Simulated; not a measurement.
# Lu3NbF: a trial structure relaxed

The task: take a trial cell of Lu3NbF to zero force and stress.

Computed with an electronic-structure code (DFT PBE, scalar-relativistic, plane waves, PAW, unless a step's input says otherwise).

1 further run of the same task is left out (set aside as unsound or not needed).

## 1. The system as given

Symmetry: Pm-3m, No. 221, cubic system. Conventional cell: a = 4.302 Å, b = 4.302 Å, c = 4.302 Å, α = 90.00°, β = 90.00°, γ = 90.00°. Lu (site symmetry 4/mmm) has 2 Nb at 2.15 Å and 8 Lu at 3.04 Å and 4 F at 3.04 Å in its first shell of neighbours. Around Nb (site symmetry m-3m) lie 6 Lu at 2.15 Å. Around F (site symmetry m-3m) lie 12 Lu at 3.04 Å.

As a file:

```cif
data_structure
_symmetry_space_group_name_H-M 'Pm-3m'
_symmetry_Int_Tables_number 221
_cell_length_a 4.3023
_cell_length_b 4.3023
_cell_length_c 4.3023
_cell_angle_alpha 90.000
_cell_angle_beta 90.000
_cell_angle_gamma 90.000
_cell_volume 79.64
loop_
_atom_site_label
_atom_site_type_symbol
_atom_site_symmetry_multiplicity
_atom_site_Wyckoff_symbol
_atom_site_fract_x
_atom_site_fract_y
_atom_site_fract_z
_atom_site_occupancy
Lu1 Lu 3 d 0.00000 0.00000 0.50000 1
Nb1 Nb 1 a 0.00000 0.00000 0.00000 1
F1 F 1 b 0.50000 0.50000 0.50000 1
```

The cell is invented: species swapped into a database cell of TiCdO3 (Pm-3m, No. 221), with F on the Ti sites, Nb on the Cd sites and Lu on the O sites. Its size is a rough estimate.

## 2. The guess as it stands, on a coarse mesh

input.yaml reads:

```yaml
crystal:
  lattice:
    - [4.30231661, 0.0, 0.0]
    - [0.0, 4.30231661, 0.0]
    - [0.0, 0.0, 4.30231661]
  atoms:
    - { symbol: Lu, position: [0.0, 0.0, 0.5] }
    - { symbol: Lu, position: [0.5, 0.0, 0.0] }
    - { symbol: Lu, position: [0.0, 0.5, 0.0] }
    - { symbol: Nb, position: [0.0, 0.0, 0.0] }
    - { symbol: F, position: [0.5, 0.5, 0.5] }
basis:
  ecutwfc: 420
kpoints:
  mp_grid: { grid: [4, 4, 4] }
hamiltonian:
  xc: pbe
scf:
  occupations: { method: gaussian, width: 0.1 }
  lower_state_search: "off"
output:
  forces: true
  stress: true
  eigenvalues: true
```

Command:

```
dft run input.yaml --threads 1 --pin off --max-ram 2560MiB --backend cpu --events-out ev --progress --plain --runs-dir out
```

Output, shortened:

```text
Warning: RAYON_NUM_THREADS=1 ignored (pool sized by the plan → 1); use --threads N
[...]
Pseudopotentials: kind: paw
Pseudopotential: Lu, paw, valence charge 25, recommended cutoff 420 eV (normal), Lu.paw
Pseudopotential: Nb, paw, valence charge 13, recommended cutoff 420 eV (normal), Nb.paw
Pseudopotential: F, paw, valence charge 7, recommended cutoff 420 eV (normal), F.paw
Functional definition: PBE
[...]
Crystal: 5 atoms, lattice volume = 79.636 Å³
Basis set: ecut = 420 eV, 1551 PW (Γ), exchange–correlation on 60×60×60 points (8 copies of the dense FFT grid, shifted against one another)
Bands: 57, of which v1, the nominal top of the filled ones, is band 48 counted from 1 (47 counted from 0)
Symmetry: 48 space group operations
[...]
SCF converged after 10 iterations
Free energy (F): -49541.317874 eV
[...]
E sigma→0 (E₀):  -49541.301839 eV
Entropy (-TS):   -0.032070 eV (-6.414 meV/atom)
Fermi energy:    20.173534 eV
[...]
--- Forces (eV/Å), atoms counted from 1 ---
  atom   1  Lu     0.00000000    -0.00000000    -0.00000000
  atom   2  Lu     0.00000000    -0.00000000    -0.00000000
  atom   3  Lu     0.00000000    -0.00000000    -0.00000000
  atom   4  Nb    -0.00000000     0.00000000    -0.00000000
  atom   5  F      0.00000000    -0.00000000     0.00000000
[...]
--- Stress (GPa, compression-positive) ---
       91.462167       0.000000       0.000000
        0.000000      91.462167       0.000000
        0.000000       0.000000      91.462167
  P = ⅓ Tr σ = 91.4622 GPa (914.622 kbar)
--- Band table (eV; the first three rows and the last of 10) ---
[...]
```

Run time: 8.8 s. Hardware: 1 thread of Intel Xeon at 2.50GHz (Skylake/Cascade Lake), shared host; peak memory 0.4 GiB.

Read-out: pressure 91.5 GPa, largest force 0.00 eV/Å, gap on this mesh none (metal). A guess like this is first relaxed loosely on the coarse mesh.

[end of part 1 of 3]
